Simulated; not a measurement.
**CH3AlCl2: geometry optimisation**

The task: find the minimum of CH3AlCl2 nearest to the start.

Computed with an electronic-structure code. Level: RHF/def2-TZVP.

## 1. Where the work starts

7 atoms, charge 0, spin multiplicity 1.

Atoms are counted from 1 here; the program's logs count them from 0.

Bond lengths: Al1–C2 1.995 Å, Al1–Cl4 2.457 Å, Al1–H5 1.594 Å, Al1–H6 1.591 Å, C2–Cl3 1.753 Å, C2–Cl4 1.957 Å, C2–H7 1.106 Å. Angles: C2–Al1–Cl4 50.9°, C2–Al1–H5 116.9°, C2–Al1–H6 116.3°, Cl4–Al1–H5 108.6°, Cl4–Al1–H6 109.5°, H5–Al1–H6 126.4°, Al1–C2–Cl3 122.5°, Al1–C2–Cl4 76.9°, Al1–C2–H7 125.3°, Cl3–C2–Cl4 111.4°, Cl3–C2–H7 109.1°, Cl4–C2–H7 101.6°, Al1–Cl4–C2 52.2°.

As a file:

```tsv
atom	x (Å)	y (Å)	z (Å)
Al1	-0.6513	0.8825	-0.1073
C2	0.7837	-0.4950	0.0400
Cl3	1.3830	-1.0678	1.5849
Cl4	-0.7671	-1.5315	-0.5527
H5	-0.7642	1.6603	-1.4940
H6	-1.4471	1.2156	1.2296
H7	1.5242	-0.7321	-0.7461
```

## 2. Relaxation

File input.yaml:

```yaml
crystal:
  periodic: [false, false, false]
  atoms:
    - { symbol: Al, position_ang: [-0.651291, 0.88249, -0.107305] }
    - { symbol: C, position_ang: [0.783697, -0.495039, 0.040005] }
    - { symbol: Cl, position_ang: [1.383, -1.06778, 1.584874] }
    - { symbol: Cl, position_ang: [-0.767122, -1.531521, -0.552697] }
    - { symbol: H, position_ang: [-0.764196, 1.660274, -1.494027] }
    - { symbol: H, position_ang: [-1.447095, 1.215635, 1.229576] }
    - { symbol: H, position_ang: [1.524206, -0.732058, -0.746127] }
basis:
  gaussian: { orbitals: def2-TZVP }
hamiltonian:
  xc: hf
output:
  forces: true
relax:
  f_tol: 0.003
  max_steps: 120
```

Command:

```
> dft run input.yaml --threads 1 --pin off --max-ram 2560MiB --backend cpu --events-out ev --progress --plain --runs-dir out
```

Log:

```text
Warning: RAYON_NUM_THREADS=1 ignored (pool sized by the plan → 1); use --threads N
The last accepted step is kept in <dir> (removed where the run ends without a failure and the disk answers)
Engine: dft, aarch64-unknown-linux-gnu
Functional definition: HF
  exchange = exact_x
  correlation = 0
1326 factors; their error is unknown
mean field evaluation 1: about -32667.1184 eV, gradient 1.6e1 eV
mean field evaluation 2: about -32668.1565 eV, gradient 6.4e0 eV
mean field evaluation 4: about -32668.3223 eV, gradient 6.1e-1 eV
mean field evaluation 8: about -32668.7008 eV, gradient 4.4e-1 eV
mean field -32668.70098130 eV, -1200.5526174218 hartree, gradient 1.5e-5 eV, S^2 0.000000; 0 other end points of the search recorded, 0 dependent functions left out
the calculation of the forces begins
reference -32668.70098130 eV, -1200.5526174218 hartree; 28, 28 occupied and 132, 132 virtual orbitals, 1326 factors
relax step   1: F+E_penalty+E_count = -32668.70098130 eV  Δ(F+E_penalty+E_count) = +0.000e0 eV  max|allowed force component| = 8.266e-1 eV/Å  Δτ_max = 0.0000 Å  (35 SCF iters, accepted)
these checks for a lower state are left out or cut short: starts, cluster_reference, orbital_swaps, neighbouring_geometries, increment
1326 factors; their error is unknown
mean field evaluation 16: about -32668.3626 eV, gradient 2.6e-2 eV
mean field -32668.73811360 eV, -1200.5539820087 hartree, gradient 2.5e-5 eV, S^2 0.000000; 0 other end points of the search recorded, 0 dependent functions left out
the calculation of the forces begins
reference -32668.73811360 eV, -1200.5539820087 hartree; 28, 28 occupied and 132, 132 virtual orbitals, 1326 factors
relax step   2: F+E_penalty+E_count = -32668.73811360 eV  Δ(F+E_penalty+E_count) = -3.713e-2 eV  max|allowed force component| = 3.673e-1 eV/Å  Δτ_max = 0.0461 Å  (31 SCF iters, accepted)
these checks for a lower state are left out or cut short: starts, cluster_reference, orbital_swaps, neighbouring_geometries, increment
1326 factors; their error is unknown
mean field -32668.74567805 eV, -1200.5542599972 hartree, gradient 1.6e-5 eV, S^2 0.000000; 0 other end points of the search recorded, 0 dependent functions left out
the calculation of the forces begins
reference -32668.74567805 eV, -1200.5542599972 hartree; 28, 28 occupied and 132, 132 virtual orbitals, 1326 factors
relax step   3: F+E_penalty+E_count = -32668.74567805 eV  Δ(F+E_penalty+E_count) = -7.564e-3 eV  max|allowed force component| = 2.235e-1 eV/Å  Δτ_max = 0.0214 Å  (32 SCF iters, accepted)
these checks for a lower state are left out or cut short: starts, cluster_reference, orbital_swaps, neighbouring_geometries, increment
1326 factors; their error is unknown
mean field evaluation 32: about -32668.7502 eV, gradient 1.9e-5 eV
mean field -32668.75018050 eV, -1200.5544254592 hartree, gradient 1.9e-5 eV, S^2 0.000000; 0 other end points of the search recorded, 0 dependent functions left out
the calculation of the forces begins
reference -32668.75018050 eV, -1200.5544254592 hartree; 28, 28 occupied and 132, 132 virtual orbitals, 1326 factors
relax step   4: F+E_penalty+E_count = -32668.75018050 eV  Δ(F+E_penalty+E_count) = -4.502e-3 eV  max|allowed force component| = 1.541e-1 eV/Å  Δτ_max = 0.0143 Å  (32 SCF iters, accepted)
these checks for a lower state are left out or cut short: starts, cluster_reference, orbital_swaps, neighbouring_geometries, increment
1326 factors; their error is unknown
mean field -32668.75485440 eV, -1200.5545972218 hartree, gradient 2.0e-5 eV, S^2 0.000000; 0 other end points of the search recorded, 0 dependent functions left out
the calculation of the forces begins
reference -32668.75485440 eV, -1200.5545972218 hartree; 28, 28 occupied and 132, 132 virtual orbitals, 1326 factors
relax step   5: F+E_penalty+E_count = -32668.75485440 eV  Δ(F+E_penalty+E_count) = -4.674e-3 eV  max|allowed force component| = 1.779e-1 eV/Å  Δτ_max = 0.0332 Å  (32 SCF iters, accepted)
these checks for a lower state are left out or cut short: starts, cluster_reference, orbital_swaps, neighbouring_geometries, increment
1326 factors; their error is unknown
mean field -32668.75805404 eV, -1200.5547148066 hartree, gradient 2.5e-5 eV, S^2 0.000000; 0 other end points of the search recorded, 0 dependent functions left out
the calculation of the forces begins
reference -32668.75805404 eV, -1200.5547148066 hartree; 28, 28 occupied and 132, 132 virtual orbitals, 1326 factors
relax step   6: F+E_penalty+E_count = -32668.75805404 eV  Δ(F+E_penalty+E_count) = -3.200e-3 eV  max|allowed force component| = 6.133e-2 eV/Å  Δτ_max = 0.0422 Å  (32 SCF iters, accepted)
these checks for a lower state are left out or cut short: starts, cluster_reference, orbital_swaps, neighbouring_geometries, increment
1326 factors; their error is unknown
mean field -32668.75795116 eV, -1200.5547110257 hartree, gradient 1.6e-5 eV, S^2 0.000000; 0 other end points of the search recorded, 0 dependent functions left out
the calculation of the forces begins
reference -32668.75795116 eV, -1200.5547110257 hartree; 28, 28 occupied and 132, 132 virtual orbitals, 1326 factors
relax step   7: F+E_penalty+E_count = -32668.75795116 eV  Δ(F+E_penalty+E_count) = +1.029e-4 eV  max|allowed force component| = 1.195e-1 eV/Å  Δτ_max = 0.0257 Å  (32 SCF iters, rejected (line search))
these checks for a lower state are left out or cut short: starts, cluster_reference, orbital_swaps, neighbouring_geometries, increment
1326 factors; their error is unknown
mean field -32668.75846116 eV, -1200.5547297678 hartree, gradient 1.5e-5 eV, S^2 0.000000; 0 other end points of the search recorded, 0 dependent functions left out
the calculation of the forces begins
reference -32668.75846116 eV, -1200.5547297678 hartree; 28, 28 occupied and 132, 132 virtual orbitals, 1326 factors
relax step   8: F+E_penalty+E_count = -32668.75846116 eV  Δ(F+E_penalty+E_count) = -4.071e-4 eV  max|allowed force component| = 7.028e-3 eV/Å  Δτ_max = 0.0125 Å  (33 SCF iters, accepted)
these checks for a lower state are left out or cut short: starts, cluster_reference, orbital_swaps, neighbouring_geometries, increment
1326 factors; their error is unknown
mean field -32668.75849478 eV, -1200.5547310032 hartree, gradient 1.5e-5 eV, S^2 0.000000; 0 other end points of the search recorded, 0 dependent functions left out
the calculation of the forces begins
reference -32668.75849478 eV, -1200.5547310032 hartree; 28, 28 occupied and 132, 132 virtual orbitals, 1326 factors
relax step   9: F+E_penalty+E_count = -32668.75849478 eV  Δ(F+E_penalty+E_count) = -3.362e-5 eV  max|allowed force component| = 1.191e-2 eV/Å  Δτ_max = 0.0106 Å  (32 SCF iters, accepted)
these checks for a lower state are left out or cut short: starts, cluster_reference, orbital_swaps, neighbouring_geometries, increment
1326 factors; their error is unknown
mean field evaluation 64: about -32668.3825 eV, gradient 1.6e-4 eV
mean field -32668.75851617 eV, -1200.5547317896 hartree, gradient 1.4e-5 eV, S^2 0.000000; 0 other end points of the search recorded, 0 dependent functions left out
the calculation of the forces begins
reference -32668.75851617 eV, -1200.5547317896 hartree; 28, 28 occupied and 132, 132 virtual orbitals, 1326 factors
relax step  10: F+E_penalty+E_count = -32668.75851617 eV  Δ(F+E_penalty+E_count) = -2.140e-5 eV  max|allowed force component| = 8.126e-3 eV/Å  Δτ_max = 0.0031 Å  (33 SCF iters, accepted)
these checks for a lower state are left out or cut short: starts, cluster_reference, orbital_swaps, neighbouring_geometries, increment
1326 factors; their error is unknown
mean field -32668.75852025 eV, -1200.5547319395 hartree, gradient 1.4e-5 eV, S^2 0.000000; 0 other end points of the search recorded, 0 dependent functions left out
the calculation of the forces begins
reference -32668.75852025 eV, -1200.5547319395 hartree; 28, 28 occupied and 132, 132 virtual orbitals, 1326 factors
relax step  11: F+E_penalty+E_count = -32668.75852025 eV  Δ(F+E_penalty+E_count) = -4.081e-6 eV  max|allowed force component| = 1.126e-3 eV/Å  Δτ_max = 0.0009 Å  (34 SCF iters, accepted)
1326 factors; their error is unknown
mean field -32668.75852025 eV, -1200.5547319395 hartree, gradient 1.4e-5 eV, S^2 0.000000; 1 other end points of the search recorded, 0 dependent functions left out
the calculation of the forces begins
reference -32668.75852025 eV, -1200.5547319395 hartree; 28, 28 occupied and 132, 132 virtual orbitals, 1326 factors
Total energy: -32668.75852025 eV, -1200.5547319395 hartree
Atom 0 at    -0.625361     0.916035    -0.091091 Å, force    -0.000042    -0.000219     0.001119 eV/Å
Atom 1 at     0.715213    -0.532415     0.013386 Å, force     0.001126    -0.001106    -0.000491 eV/Å
Atom 2 at     1.366300    -1.068430     1.556110 Å, force    -0.000515     0.000730    -0.000360 eV/Å
Atom 3 at    -0.685716    -1.632300    -0.527781 Å, force    -0.000047     0.000496    -0.000060 eV/Å
Atom 4 at    -0.737700     1.672789    -1.462606 Å, force     0.000173    -0.000144    -0.000359 eV/Å
Atom 5 at    -1.439346     1.253307     1.203951 Å, force    -0.000268     0.000081     0.000000 eV/Å
Atom 6 at     1.467810    -0.676985    -0.737670 Å, force    -0.000427     0.000162     0.000150 eV/Å
Dipole moment:     0.146490     0.186444    -0.193962 e Å
```

Wall time 61 s (1 thread of Arm Neoverse V2, shared host); peak memory 0.38 GiB.

Step by step:

```tsv
step	energy from step 1 (eV)	largest force component (eV/Å)
1	0.0000	0.8266
2	-0.0371	0.3673
3	-0.0447	0.2235
4	-0.0492	0.1541
5	-0.0539	0.1779
6	-0.0571	0.0613
7	-0.0570	0.1195
8	-0.0575	0.0070
9	-0.0575	0.0119
10	-0.0575	0.0081
11	-0.0575	0.0011
```

Bond lengths before and after, largest changes first:

```tsv
bond	before (Å)	after (Å)	change (Å)
Al1–Cl4	2.457	2.586	+0.129
C2–Cl4	1.957	1.862	-0.096
C2–H7	1.106	1.073	-0.033
Al1–H6	1.591	1.566	-0.025
Al1–H5	1.594	1.570	-0.023
Al1–C2	1.995	1.976	-0.018
C2–Cl3	1.753	1.758	+0.005
```

## 3. Results

| quantity | value |
| --- | --- |
| energy gained | 0.0575 eV |
| root mean square move | 0.073 Å |
| dipole moment | 1.47 D |

**Reading.** Bond lengths: Al1–C2 1.976 Å, Al1–Cl4 2.586 Å, Al1–H5 1.570 Å, Al1–H6 1.566 Å, C2–Cl3 1.758 Å, C2–Cl4 1.862 Å, C2–H7 1.073 Å. Angles: C2–Al1–Cl4 45.8°, C2–Al1–H5 116.6°, C2–Al1–H6 117.8°, Cl4–Al1–H5 109.0°, Cl4–Al1–H6 109.9°, H5–Al1–H6 125.5°, Al1–C2–Cl3 121.4°, Al1–C2–Cl4 84.7°, Al1–C2–H7 122.5°, Cl3–C2–Cl4 110.7°, Cl3–C2–H7 108.3°, Cl4–C2–H7 104.2°, Al1–Cl4–C2 49.5°. No frequencies were computed here.
